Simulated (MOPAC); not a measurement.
# CH4FNbOS (SMILES [CH3][Nb]([OH])([F])=[S]) at PM6, part 2 of 2

MOPAC 23.2.5.

### 3 The doublet cation: a geometry optimisation at PM6

The input, calc.mop:

```
PM6 DISP GNORM=0.05 DOUBLET UHF CHARGE=1 CYCLES=300 AUX(PRECISION=6) THREADS=1
CH4FNbOS

C     -1.407550 +1     0.210149 +1    -0.245083 +1
Nb     0.755888 +1    -0.164136 +1    -0.241467 +1
O      1.242055 +1    -0.809603 +1     1.437920 +1
F      1.323410 +1    -1.184980 +1    -1.755968 +1
S      1.583283 +1     1.800774 +1    -0.527199 +1
H     -1.631561 +1     0.996880 +1     0.470053 +1
H     -1.657868 +1     0.510896 +1    -1.262468 +1
H     -1.871882 +1    -0.735881 +1     0.029245 +1
H      1.734646 +1    -0.608123 +1     2.188687 +1
```

Started as:

```bash
$ mopac calc.mop
```

calc.out:

```text
MOPAC v23.2.5
PM6 CALCULATION RESULTS

 *  PM6        - The PM6 Hamiltonian to be used
 *  DOUBLET    - SPIN STATE DEFINED AS A DOUBLET
 *  UHF        - UNRESTRICTED HARTREE-FOCK CALCULATION
 *
 *
 *
 *                 CHARGE ON SYSTEM = +1
 *
 *
 *
 *  THREADS=1  - MULTI-THREADING NOT USED
 *  CYCLES=    - DO A MAXIMUM OF 300 STEPS
 *  GNORM      - EXIT WHEN GRADIENT NORM DROPS BELOW 0.050
 *  AUX        - OUTPUT AUXILIARY INFORMATION
 *  DISP       - PRINT DISPERSION AND HYDROGEN BOND ENERGIES
PM6 DISP GNORM=0.05 DOUBLET UHF CHARGE=1 CYCLES=300 AUX(PRECISION=6) THREADS=1
 CH4FNbOS

   ATOM   CHEMICAL          X               Y               Z
  NUMBER   SYMBOL      (ANGSTROMS)     (ANGSTROMS)     (ANGSTROMS)

     1       C         -1.40755000  *   0.21014900  *  -0.24508300  *
     2      Nb          0.75588800  *  -0.16413600  *  -0.24146700  *
     3       O          1.24205500  *  -0.80960300  *   1.43792000  *
     4       F          1.32341000  *  -1.18498000  *  -1.75596800  *
     5       S          1.58328300  *   1.80077400  *  -0.52719900  *
     6       H         -1.63156100  *   0.99688000  *   0.47005300  *
     7       H         -1.65786800  *   0.51089600  *  -1.26246800  *
     8       H         -1.87188200  *  -0.73588100  *   0.02924500  *
     9       H          1.73464600  *  -0.60812300  *   2.18868700  *

          CARTESIAN COORDINATES

    NO.       ATOM           X           Y           Z

     1         C         -1.4076      0.2101     -0.2451
     2        Nb          0.7559     -0.1641     -0.2415
     3         O          1.2421     -0.8096      1.4379
     4         F          1.3234     -1.1850     -1.7560
     5         S          1.5833      1.8008     -0.5272
     6         H         -1.6316      0.9969      0.4701
     7         H         -1.6579      0.5109     -1.2625
     8         H         -1.8719     -0.7359      0.0292
     9         H          1.7346     -0.6081      2.1887

           Empirical Formula: C H4 O Nb F S  =     9 atoms

      MOLECULAR POINT GROUP   :   C1

 DOUBLET STATE CALCULATION

          UHF CALCULATION, NO. OF ALPHA ELECTRONS =   16
                           NO. OF BETA  ELECTRONS =   15

          Geometry optimization using EF

          DIAGONAL MATRIX USED AS START HESSIAN

 CYCLE:     1 TIME:   0.047 TIME LEFT:  2.00D  GRAD.:   121.917 HEAT:  56.70956
 CYCLE:     2 TIME:   0.008 TIME LEFT:  2.00D  GRAD.:    46.149 HEAT:  52.40575
 CYCLE:     3 TIME:   0.000 TIME LEFT:  2.00D  GRAD.:    45.646 HEAT:  51.94282
 CYCLE:     4 TIME:   0.008 TIME LEFT:  2.00D  GRAD.:    76.849 HEAT:  50.61500
 CYCLE:     5 TIME:   0.008 TIME LEFT:  2.00D  GRAD.:    55.088 HEAT:  49.43416
 CYCLE:     6 TIME:   0.000 TIME LEFT:  2.00D  GRAD.:    39.430 HEAT:  48.63071
 CYCLE:     7 TIME:   0.008 TIME LEFT:  2.00D  GRAD.:    22.324 HEAT:  47.47777
 CYCLE:     8 TIME:   0.000 TIME LEFT:  2.00D  GRAD.:    26.745 HEAT:  47.18738
 CYCLE:     9 TIME:   0.000 TIME LEFT:  2.00D  GRAD.:    27.707 HEAT:  46.98206
 CYCLE:    10 TIME:   0.008 TIME LEFT:  2.00D  GRAD.:    24.667 HEAT:  46.83796
 CYCLE:    11 TIME:   0.000 TIME LEFT:  2.00D  GRAD.:     7.698 HEAT:  46.53746
 CYCLE:    12 TIME:   0.000 TIME LEFT:  2.00D  GRAD.:     5.845 HEAT:  46.44103
 CYCLE:    13 TIME:   0.008 TIME LEFT:  2.00D  GRAD.:     8.924 HEAT:  46.24218
 CYCLE:    14 TIME:   0.000 TIME LEFT:  2.00D  GRAD.:     7.461 HEAT:  46.10619
 CYCLE:    15 TIME:   0.000 TIME LEFT:  2.00D  GRAD.:     4.476 HEAT:  46.03815
 CYCLE:    16 TIME:   0.008 TIME LEFT:  2.00D  GRAD.:     3.605 HEAT:  46.00690
 CYCLE:    17 TIME:   0.000 TIME LEFT:  2.00D  GRAD.:     3.407 HEAT:  45.96699
 CYCLE:    18 TIME:   0.000 TIME LEFT:  2.00D  GRAD.:     2.465 HEAT:  45.93370
 CYCLE:    19 TIME:   0.008 TIME LEFT:  2.00D  GRAD.:     2.580 HEAT:  45.91475
 CYCLE:    20 TIME:   0.000 TIME LEFT:  2.00D  GRAD.:     2.093 HEAT:  45.90380
 CYCLE:    21 TIME:   0.000 TIME LEFT:  2.00D  GRAD.:     1.591 HEAT:  45.89274
 CYCLE:    22 TIME:   0.008 TIME LEFT:  2.00D  GRAD.:     1.250 HEAT:  45.87936
 CYCLE:    23 TIME:   0.000 TIME LEFT:  2.00D  GRAD.:     1.278 HEAT:  45.86808
 CYCLE:    24 TIME:   0.008 TIME LEFT:  2.00D  GRAD.:     1.117 HEAT:  45.85854
 CYCLE:    25 TIME:   0.008 TIME LEFT:  2.00D  GRAD.:     2.031 HEAT:  45.82564
 CYCLE:    26 TIME:   0.000 TIME LEFT:  2.00D  GRAD.:     0.887 HEAT:  45.82167
 CYCLE:    27 TIME:   0.008 TIME LEFT:  2.00D  GRAD.:     0.667 HEAT:  45.81914
 CYCLE:    28 TIME:   0.000 TIME LEFT:  2.00D  GRAD.:     0.624 HEAT:  45.81629
 CYCLE:    29 TIME:   0.000 TIME LEFT:  2.00D  GRAD.:     0.444 HEAT:  45.81519
 CYCLE:    30 TIME:   0.008 TIME LEFT:  2.00D  GRAD.:     0.384 HEAT:  45.81406
 CYCLE:    31 TIME:   0.000 TIME LEFT:  2.00D  GRAD.:     0.333 HEAT:  45.81310
 CYCLE:    32 TIME:   0.000 TIME LEFT:  2.00D  GRAD.:     0.182 HEAT:  45.81245
 CYCLE:    33 TIME:   0.008 TIME LEFT:  2.00D  GRAD.:     0.121 HEAT:  45.81186
 CYCLE:    34 TIME:   0.000 TIME LEFT:  2.00D  GRAD.:     0.119 HEAT:  45.81143
 CYCLE:    35 TIME:   0.000 TIME LEFT:  2.00D  GRAD.:     0.104 HEAT:  45.81120
 CYCLE:    36 TIME:   0.008 TIME LEFT:  2.00D  GRAD.:     0.167 HEAT:  45.81077
 CYCLE:    37 TIME:   0.000 TIME LEFT:  2.00D  GRAD.:     0.211 HEAT:  45.81038
 CYCLE:    38 TIME:   0.000 TIME LEFT:  2.00D  GRAD.:     0.189 HEAT:  45.81005
 CYCLE:    39 TIME:   0.008 TIME LEFT:  2.00D  GRAD.:     0.075 HEAT:  45.80987
 CYCLE:    40 TIME:   0.000 TIME LEFT:  2.00D  GRAD.:     0.063 HEAT:  45.80972
 CYCLE:    41 TIME:   0.000 TIME LEFT:  2.00D  GRAD.:     0.076 HEAT:  45.80959
 CYCLE:    42 TIME:   0.008 TIME LEFT:  2.00D  GRAD.:     0.108 HEAT:  45.80945
 CYCLE:    43 TIME:   0.000 TIME LEFT:  2.00D  GRAD.:     0.119 HEAT:  45.80930
 CYCLE:    44 TIME:   0.000 TIME LEFT:  2.00D  GRAD.:     0.069 HEAT:  45.80902
 CYCLE:    45 TIME:   0.008 TIME LEFT:  2.00D  GRAD.:     0.077 HEAT:  45.80877
 CYCLE:    46 TIME:   0.000 TIME LEFT:  2.00D  GRAD.:     0.387 HEAT:  45.80885
 CYCLE:    47 TIME:   0.000 TIME LEFT:  2.00D  GRAD.:     0.145 HEAT:  45.80840
 CYCLE:    48 TIME:   0.008 TIME LEFT:  2.00D  GRAD.:     0.107 HEAT:  45.80825
 CYCLE:    49 TIME:   0.000 TIME LEFT:  2.00D  GRAD.:     0.085 HEAT:  45.80818
 CYCLE:    50 TIME:   0.000 TIME LEFT:  2.00D  GRAD.:     0.181 HEAT:  45.80795
 CYCLE:    51 TIME:   0.008 TIME LEFT:  2.00D  GRAD.:     0.481 HEAT:  45.80772
 CYCLE:    52 TIME:   0.000 TIME LEFT:  2.00D  GRAD.:     0.547 HEAT:  45.80745
 CYCLE:    53 TIME:   0.000 TIME LEFT:  2.00D  GRAD.:     0.436 HEAT:  45.80691
 CYCLE:    54 TIME:   0.008 TIME LEFT:  2.00D  GRAD.:     0.436 HEAT:  45.80669
 CYCLE:    55 TIME:   0.000 TIME LEFT:  2.00D  GRAD.:     0.276 HEAT:  45.80649
 CYCLE:    56 TIME:   0.008 TIME LEFT:  2.00D  GRAD.:     0.804 HEAT:  45.80828
 CYCLE:    57 TIME:   0.000 TIME LEFT:  2.00D  GRAD.:     0.356 HEAT:  45.80701
 CYCLE:    58 TIME:   0.016 TIME LEFT:  2.00D  GRAD.:     0.941 HEAT:  45.80680
 CYCLE:    59 TIME:   0.000 TIME LEFT:  2.00D  GRAD.:     0.285 HEAT:  45.80616
 CYCLE:    60 TIME:   0.000 TIME LEFT:  2.00D  GRAD.:     0.199 HEAT:  45.80597
 CYCLE:    61 TIME:   0.008 TIME LEFT:  2.00D  GRAD.:     0.169 HEAT:  45.80589
 CYCLE:    62 TIME:   0.000 TIME LEFT:  2.00D  GRAD.:     0.168 HEAT:  45.80580
 CYCLE:    63 TIME:   0.000 TIME LEFT:  2.00D  GRAD.:     0.227 HEAT:  45.80560
 CYCLE:    64 TIME:   0.008 TIME LEFT:  2.00D  GRAD.:     0.264 HEAT:  45.80542
 CYCLE:    65 TIME:   0.000 TIME LEFT:  2.00D  GRAD.:     0.172 HEAT:  45.80531
 CYCLE:    66 TIME:   0.000 TIME LEFT:  2.00D  GRAD.:     0.218 HEAT:  45.80525
 CYCLE:    67 TIME:   0.008 TIME LEFT:  2.00D  GRAD.:     0.103 HEAT:  45.80519
 CYCLE:    68 TIME:   0.000 TIME LEFT:  2.00D  GRAD.:     0.078 HEAT:  45.80517
 CYCLE:    69 TIME:   0.000 TIME LEFT:  2.00D  GRAD.:     0.074 HEAT:  45.80512
 CYCLE:    70 TIME:   0.008 TIME LEFT:  2.00D  GRAD.:     0.065 HEAT:  45.80508
 CYCLE:    71 TIME:   0.000 TIME LEFT:  2.00D  GRAD.:     0.038 HEAT:  45.80505

     GRADIENT =  0.03803 IS LESS THAN CUTOFF =  0.05000

 -------------------------------------------------------------------------------
 PM6 DISP GNORM=0.05 DOUBLET UHF CHARGE=1 CYCLES=300 AUX(PRECISION=6) THREADS=1
 CH4FNbOS

     GEOMETRY OPTIMISED USING EIGENVECTOR FOLLOWING (EF).
     SCF FIELD WAS ACHIEVED

                              PM6 CALCULATION

          FINAL HEAT OF FORMATION =         45.80504 KCAL/MOL =     191.64829 KJ/MOL

          TOTAL ENERGY            =     -28150.68836 KCAL/MOL = ELECTRONIC ENERGY + CORE-CORE REPULSION
          ENERGY OF ATOMS         =      28196.49340 KCAL/MOL
                              SUM =         45.80504 KCAL/MOL
          DISPERSION ENERGY       =          0.00000 KCAL/MOL
                              SUM =         45.80504 KCAL/MOL = FINAL HEAT OF FORMATION

          TOTAL ENERGY            =      -1220.72938 EV
          ELECTRONIC ENERGY       =      -3258.54257 EV
          CORE-CORE REPULSION     =       2037.81318 EV
          COSMO AREA              =        154.17 SQUARE ANGSTROMS
          COSMO VOLUME            =        171.05 CUBIC ANGSTROMS

          GRADIENT NORM           =          0.03803          =       0.01268 PER ATOM
          IONIZATION POTENTIAL    =         13.989382 EV
          ALPHA SOMO LUMO (EV)    =        -14.064 -5.428
          BETA  SOMO LUMO (EV)    =        -13.989 -6.751
          NO. OF ALPHA ELECTRONS  =         16
          NO. OF BETA  ELECTRONS  =         15
          MOLECULAR WEIGHT        =        176.0068         POINT GROUP:  C1

          MOLECULAR DIMENSIONS (Angstroms)

            Atom       Atom       Distance
            H     9    H     7     4.95376
            H     8    S     5     4.28958
            H     6    F     4     4.01168

          SCF CALCULATIONS        =         79

          WALL-CLOCK TIME         =      0.273 SECONDS
          COMPUTATION TIME        =      0.272 SECONDS

   ATOM   CHEMICAL          X               Y               Z
  NUMBER   SYMBOL      (ANGSTROMS)     (ANGSTROMS)     (ANGSTROMS)

     1       C         -1.37421388  *   0.17114621  *  -0.24292434  *
     2      Nb          0.76344295  *  -0.19460925  *  -0.23996655  *
     3       O          1.25876884  *  -0.63937888  *   1.42195445  *
     4       F          1.25631848  *  -1.22537284  *  -1.74163179  *
     5       S          1.62107922  *   1.88278767  *  -0.53597590  *
     6       H         -1.65286121  *   0.86257501  *   0.55637949  *
     7       H         -1.63538474  *   0.58084671  *  -1.22658910  *
     8       H         -1.86132075  *  -0.80217512  *  -0.09317227  *
     9       H          1.54681335  *  -1.01565294  *   2.21791040  *

                             CARTESIAN COORDINATES

   1    C       -1.374213879     0.171146213    -0.242924344
   2   Nb        0.763442948    -0.194609248    -0.239966546
   3    O        1.258768837    -0.639378882     1.421954450
   4    F        1.256318478    -1.225372845    -1.741631790
   5    S        1.621079220     1.882787674    -0.535975896
   6    H       -1.652861209     0.862575011     0.556379485
   7    H       -1.635384744     0.580846712    -1.226589097
   8    H       -1.861320751    -0.802175122    -0.093172272
   9    H        1.546813350    -1.015652945     2.217910404

           Empirical Formula: C H4 O Nb F S  =     9 atoms

      MOLECULAR POINT GROUP   :   C1

          ALPHA EIGENVALUES
 -44.09689 -35.19276 -33.71534 -28.37781 -24.79066 -20.09740 -19.72005 -19.36040
 -19.05419 -18.42950 -17.86509 -17.61342 -15.66175 -14.71698 -14.34648 -14.06376
  -5.42785  -5.13992  -4.30003  -4.16335  -3.67153  -1.80119   0.05275   0.31793
   0.51107   1.45003   1.91377   1.96534   2.86185   6.27500   6.52588   6.58006
   7.40551   8.41137

           BETA EIGENVALUES
 -44.07788 -35.01236 -28.41611 -26.78172 -24.66154 -20.04261 -19.58788 -19.34128
 -18.91995 -18.34372 -17.85308 -17.59643 -15.48058 -14.86386 -13.98938  -6.75128
  -5.99198  -4.81338  -4.64715  -4.13446  -3.80844  -3.56243  -1.69460   0.23783
   0.35051   0.54079   1.48703   1.91648   1.96702   2.86406   5.41258   5.79323
   5.81988   6.98065

              NET ATOMIC CHARGES AND DIPOLE CONTRIBUTIONS

  ATOM NO.   TYPE          CHARGE      No. of ELECS.   s-Pop       p-Pop       d-Pop
    1          C          -0.610978        4.6110     1.10661     3.50437
    2         Nb           1.186559        3.8134     0.70047     0.43985     2.67312
    3          O          -0.392062        6.3921     1.58935     4.80271
    4          F          -0.293215        7.2932     1.94619     5.34703
    5          S           0.144636        5.8554     1.94024     3.29455     0.62057
    6          H           0.191956        0.8080     0.80804
    7          H           0.190852        0.8091     0.80915
    8          H           0.195742        0.8043     0.80426
    9          H           0.386510        0.6135     0.61349
 DIPOLE           X         Y         Z       TOTAL
 POINT-CHG.    -0.537     1.029     3.566     3.750
 HYBRID         0.503     0.050    -0.532     0.734
 SUM           -0.034     1.079     3.033     3.220

          ATOMIC ORBITAL ELECTRON POPULATIONS

     Atom    s        px        py        pz      x^2-y^2     xz        z^2       yz        xy
    1  C   1.10661   1.17025   1.16746   1.16666
    2 Nb   0.70047   0.17097   0.12415   0.14472   0.74698   0.38779   0.54208   0.48764   0.50863
    3  O   1.58935   1.68790   1.67397   1.44085
    4  F   1.94619   1.86178   1.80470   1.68054
    5  S   1.94024   1.12464   1.24007   0.92985   0.32252   0.01899   0.00200   0.00622   0.27084
    6  H   0.80804
    7  H   0.80915
    8  H   0.80426
    9  H   0.61349

                    (SZ)    =    0.500000
                    (S**2)  =    1.362012

          ATOMIC ORBITAL SPIN POPULATIONS

    Atom   Total    s     px     py     pz   x^2-y^2  xz     z^2    yz     xy
         Atomic
    1  C  0.0024  0.000  0.001  0.001  0.000
    2 Nb  0.0167 -0.011  0.001 -0.006  0.010  0.001  0.004 -0.003  0.026 -0.005
    3  O  0.0486  0.003  0.014  0.027  0.005
    4  F  0.0076  0.000  0.002  0.002  0.004
    5  S  0.9262  0.017  0.522  0.127  0.874 -0.320 -0.019 -0.001 -0.005 -0.269
    6  H  0.0000  0.000
    7  H  0.0003  0.000
    8  H  0.0011  0.001
    9  H -0.0030 -0.003

 *                    *
 * JOB ENDED NORMALLY *
 *                    *

 TOTAL JOB TIME:             0.27 SECONDS

 == MOPAC DONE ==
```

Wall time 0.3 s (1 thread of Intel Xeon 6975P-C (Granite Rapids), shared host).

Steps, from the record of the run:

```
step  energy from the first frame kept (eV)  largest force (eV/Å)
   0                                 0.0000                3.8157
   3                                -0.2643                2.5468
   6                                -0.4003                0.4982
   9                                -0.4281                0.6186
  12                                -0.4539                0.1997
  15                                -0.4641                0.0762
  18                                -0.4681                0.0604
  21                                -0.4696                0.0289
  24                                -0.4720                0.0521
  27                                -0.4724                0.0144
  30                                -0.4725                0.0072
  33                                -0.4726                0.0026
  36                                -0.4726                0.0052
  39                                -0.4727                0.0014
  42                                -0.4727                0.0027
  45                                -0.4727                0.0098
  48                                -0.4727                0.0020
  51                                -0.4728                0.0193
  54                                -0.4728                0.0073
  57                                -0.4728                0.0202
  60                                -0.4728                0.0040
  63                                -0.4728                0.0063
  66                                -0.4729                0.0026
  69                                -0.4729                0.0016
  70                                -0.4729                0.0009
```

After the run. Bond lengths: C1–Nb2 2.169 Å, Nb2–O3 1.790 Å, Nb2–F4 1.887 Å, Nb2–S5 2.267 Å, C1–H6 1.093 Å, C1–H7 1.097 Å, C1–H8 1.099 Å, O3–H9 0.926 Å. Some angles: C1–Nb2–O3 108.4°, C1–Nb2–F4 110.4°, C1–Nb2–S5 102.6°, O3–Nb2–F4 122.1°, O3–Nb2–S5 104.1°, F4–Nb2–S5 107.3°, Nb2–C1–H6 110.9°, Nb2–C1–H7 107.4°, Nb2–C1–H8 106.7°, Nb2–O3–H9 169.9°.

### 4 Results

This closing draws on all 2 parts.

At PM6:

| quantity | value |
| --- | --- |
| run 1, PM6: total energy at the end | -45.16260 Eh |
| run 1, PM6: dipole moment | 2.86 D |
| run 1, PM6: HOMO energy | -9.09 eV |
| run 1, PM6: LUMO energy | -0.40 eV |
| run 1, PM6: HOMO–LUMO gap | 8.69 eV |
| run 1, PM6: heat of formation | -143.5 kcal/mol |
| doublet cation: total energy at the end | -44.86098 Eh |
| doublet cation: HOMO energy (over α and β) | -13.99 eV |
| doublet cation: LUMO energy (over α and β) | -6.75 eV |
| doublet cation: heat of formation | 45.8 kcal/mol |
| doublet cation: ⟨S²⟩ | 1.362 |
| adiabatic ionisation energy (to the doublet cation, no zero-point term) | 8.208 eV |

In words: The adiabatic ionisation energy (to the doublet cation, no zero-point term) is 8.21 eV (792 kJ/mol). The optimisation (run 1, PM6) took 56 steps and changed the energy by -0.182 eV. ⟨S²⟩ (doublet cation) is 1.36 where a pure doublet has 0.75: the reference is spin-contaminated. The optimisation (doublet cation) took 70 steps and changed the energy by -0.473 eV.
